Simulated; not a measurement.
# The first electron to leave Mc³⁰⁺

Mc³⁰⁺ stands in [Hg] 5f(5/2: 5, 7/2: 0). From which sub-shell is an electron easiest to take? Each removal is a run of its own. The parent's configuration is the lowest that an earlier search found at this level.

The numbers are computed with a radial shooting solver on a logarithmic mesh, Libxc functionals (Dirac Kohn-Sham, BLYP, spin-unpolarised, spherical densities, finite nucleus), except any that are marked as measured or tabulated.

## 1. The system

```
element            : moscovium (Z = 115)
charge             : +30
electrons          : 85
configuration      : [Hg] 5f(5/2: 5, 7/2: 0)
nuclear rms radius : 6.1036 fm
```

In the logs a row gives level, spin channel, occupation and eigenvalue; Etot, Ekin, Encl (electron-nucleus), Eh (Hartree) and Exc are energies, all in hartree; err is the last residual, it the number of iterations.

A shell typed twice in an input gives the lower j, then the higher j.

## 2. The parent, Mc³⁰⁺

The parent was computed earlier with the same settings: E = -50607.382542 hartree. Its outer levels (eV):

```
level  occupation  energy (eV)
5s1/2           2      -1667.9
5p1/2           2      -1553.6
5p3/2           4      -1277.5
5d3/2           4      -1105.7
5d5/2           6      -1064.3
6s1/2           2      -855.15
5f5/2           5      -853.68
5f7/2           0      -842.78
```

## 3. Remove 5f5/2: [Hg] 5f(5/2: 4, 7/2: 0)

Input:

```text
Z 115
configuration [Hg] 5f4 5f0
relativity Dirac
functional b88,lyp
spin unpolarised
j_filling energy
nucleus finite rms 6.1036 fm
c 137.035999084
```

Standard output:

```text
1s1/2   1   2.0000       -7599.54857368
2s1/2   1   2.0000       -1590.87297415
2p1/2   1   2.0000       -1556.31343305
2p3/2   1   4.0000       -1091.40164976
3s1/2   1   2.0000        -452.79808915
3p1/2   1   2.0000        -434.79221715
3p3/2   1   4.0000        -321.74966260
3d3/2   1   4.0000        -292.50596906
3d5/2   1   6.0000        -273.88926808
4s1/2   1   2.0000        -153.55378791
4p1/2   1   2.0000        -144.49594869
4p3/2   1   4.0000        -111.74347501
4d3/2   1   4.0000         -97.44963438
4d5/2   1   6.0000         -92.29821819
4f5/2   1   6.0000         -73.67456972
4f7/2   1   8.0000         -72.13107500
5s1/2   1   2.0000         -62.89360820
5p1/2   1   2.0000         -58.68897215
5p3/2   1   4.0000         -48.46657554
5d3/2   1   4.0000         -42.13472411
5d5/2   1   6.0000         -40.59492781
5f5/2   1   4.0000         -32.82587630
5f7/2   1   0.0000         -32.41569526
6s1/2   1   2.0000         -32.67185908
Etot -50575.285056101435
Ekin 74759.03967219061
Encl -139632.04923465694
Eh 15004.747151197866
Exc -707.0226448329763
err 9.750548209374587e-10
it 15
```

E − E(parent) = 873.42 eV.

## 4. Remove 6s1/2: [Xe] 4f14 5d10 5f(5/2: 5, 7/2: 0) 6s1

Settings, as their differences from step 3:

```diff
@@ -1,3 +1,3 @@
 Z 115
-configuration [Hg] 5f4 5f0
+configuration [Xe] 4f14 5d10 5f5 5f0 6s1
 relativity Dirac
```

Standard output:

```text
1s1/2   1   2.0000       -7599.32246133
2s1/2   1   2.0000       -1590.55021206
2p1/2   1   2.0000       -1556.01079603
2p3/2   1   4.0000       -1091.06574741
3s1/2   1   2.0000        -452.41002748
3p1/2   1   2.0000        -434.40814132
3p3/2   1   4.0000        -321.36219089
3d3/2   1   4.0000        -292.11647288
3d5/2   1   6.0000        -273.49781548
4s1/2   1   2.0000        -153.20361711
4p1/2   1   2.0000        -144.14457604
4p3/2   1   4.0000        -111.40669137
4d3/2   1   4.0000         -97.10942923
4d5/2   1   6.0000         -91.96132402
4f5/2   1   6.0000         -73.32350231
4f7/2   1   8.0000         -71.78208429
5s1/2   1   2.0000         -62.61541448
5p1/2   1   2.0000         -58.41314175
5p3/2   1   4.0000         -48.23035455
5d3/2   1   4.0000         -41.90567538
5d5/2   1   6.0000         -40.37567665
5f5/2   1   5.0000         -32.61597124
5f7/2   1   0.0000         -32.20990307
6s1/2   1   1.0000         -32.54225071
Etot -50575.39887448385
Ekin 74741.94006878325
Encl -139641.13561735582
Eh 15031.465501732795
Exc -707.6688276440825
err 9.810045458494927e-10
it 15
```

E − E(parent) = 870.32 eV.

## 5. Remove 5d5/2: [Xe] 4f14 5d(3/2: 4, 5/2: 5) 5f(5/2: 5, 7/2: 0) 6s2

Settings, as their differences from step 4:

```diff
@@ -1,3 +1,3 @@
 Z 115
-configuration [Xe] 4f14 5d10 5f5 5f0 6s1
+configuration [Xe] 4f14 5d4 5d5 5f5 5f0 6s2
 relativity Dirac
```

Standard output:

```text
1s1/2   1   2.0000       -7599.72942301
2s1/2   1   2.0000       -1591.03109233
2p1/2   1   2.0000       -1556.48306908
2p3/2   1   4.0000       -1091.55201099
3s1/2   1   2.0000        -452.85951315
3p1/2   1   2.0000        -434.86168799
3p3/2   1   4.0000        -321.80427556
3d3/2   1   4.0000        -292.57280564
3d5/2   1   6.0000        -273.95008004
4s1/2   1   2.0000        -153.60618447
4p1/2   1   2.0000        -144.54911039
4p3/2   1   4.0000        -111.79577497
4d3/2   1   4.0000         -97.50317390
4d5/2   1   6.0000         -92.35090896
4f5/2   1   6.0000         -73.71868478
4f7/2   1   8.0000         -72.17526977
5s1/2   1   2.0000         -62.93333782
5p1/2   1   2.0000         -58.72861358
5p3/2   1   4.0000         -48.49971099
5d3/2   1   4.0000         -42.16703495
5d5/2   1   5.0000         -40.62567220
5f5/2   1   5.0000         -32.85305632
5f7/2   1   0.0000         -32.44227580
6s1/2   1   2.0000         -32.68987318
Etot -50567.51422199815
Ekin 74751.41709863544
Encl -139611.7561080465
Eh 14999.634664235942
Exc -706.8098768230241
err 9.777617440252208e-10
it 15
```

E − E(parent) = 1084.9 eV.

## 6. Remove 5d3/2: [Xe] 4f14 5d(3/2: 3, 5/2: 6) 5f(5/2: 5, 7/2: 0) 6s2

Settings, as their differences from step 5:

```diff
@@ -1,3 +1,3 @@
 Z 115
-configuration [Xe] 4f14 5d4 5d5 5f5 5f0 6s2
+configuration [Xe] 4f14 5d3 5d6 5f5 5f0 6s2
 relativity Dirac
```

Standard output:

```text
1s1/2   1   2.0000       -7599.81745077
2s1/2   1   2.0000       -1591.10520115
2p1/2   1   2.0000       -1556.56263747
2p3/2   1   4.0000       -1091.62389679
3s1/2   1   2.0000        -452.91479778
3p1/2   1   2.0000        -434.91812704
3p3/2   1   4.0000        -321.85819280
3d3/2   1   4.0000        -292.62747812
3d5/2   1   6.0000        -274.00370666
4s1/2   1   2.0000        -153.65311329
4p1/2   1   2.0000        -144.59643005
4p3/2   1   4.0000        -111.84084015
4d3/2   1   4.0000         -97.54849371
4d5/2   1   6.0000         -92.39547715
4f5/2   1   6.0000         -73.76360653
4f7/2   1   8.0000         -72.21990020
5s1/2   1   2.0000         -62.96525653
5p1/2   1   2.0000         -58.76027217
5p3/2   1   4.0000         -48.52467359
5d3/2   1   3.0000         -42.19091311
5d5/2   1   6.0000         -40.64803891
5f5/2   1   5.0000         -32.87386327
5f7/2   1   0.0000         -32.46248991
6s1/2   1   2.0000         -32.70084887
Etot -50565.972103429216
Ekin 74746.6594474761
Encl -139601.7610941846
Eh 14995.849744525447
Exc -706.7202012461628
err 9.755902356691627e-10
it 15
```

E − E(parent) = 1126.8 eV.

## 7. Summary of results

```
        case                                  final configuration  Δ-SCF (eV)  −ε of the level emptied (eV)
remove 6s1/2                [Xe] 4f14 5d10 5f(5/2: 5, 7/2: 0) 6s1      870.32                        855.15
remove 5f5/2                              [Hg] 5f(5/2: 4, 7/2: 0)      873.42                        853.68
remove 5d5/2  [Xe] 4f14 5d(3/2: 4, 5/2: 5) 5f(5/2: 5, 7/2: 0) 6s2      1084.9                        1064.3
remove 5d3/2  [Xe] 4f14 5d(3/2: 3, 5/2: 6) 5f(5/2: 5, 7/2: 0) 6s2      1126.8                        1105.7
```

**Reading.** The 6s1/2 electron leaves first, at 870.32 eV; the next cheapest, 5f5/2, costs 873.42 eV. 

Cost: 5 timed runs behind this needed 0.12 to 0.13 s of wall time each (median 0.12 s), on one thread (processor not recorded).
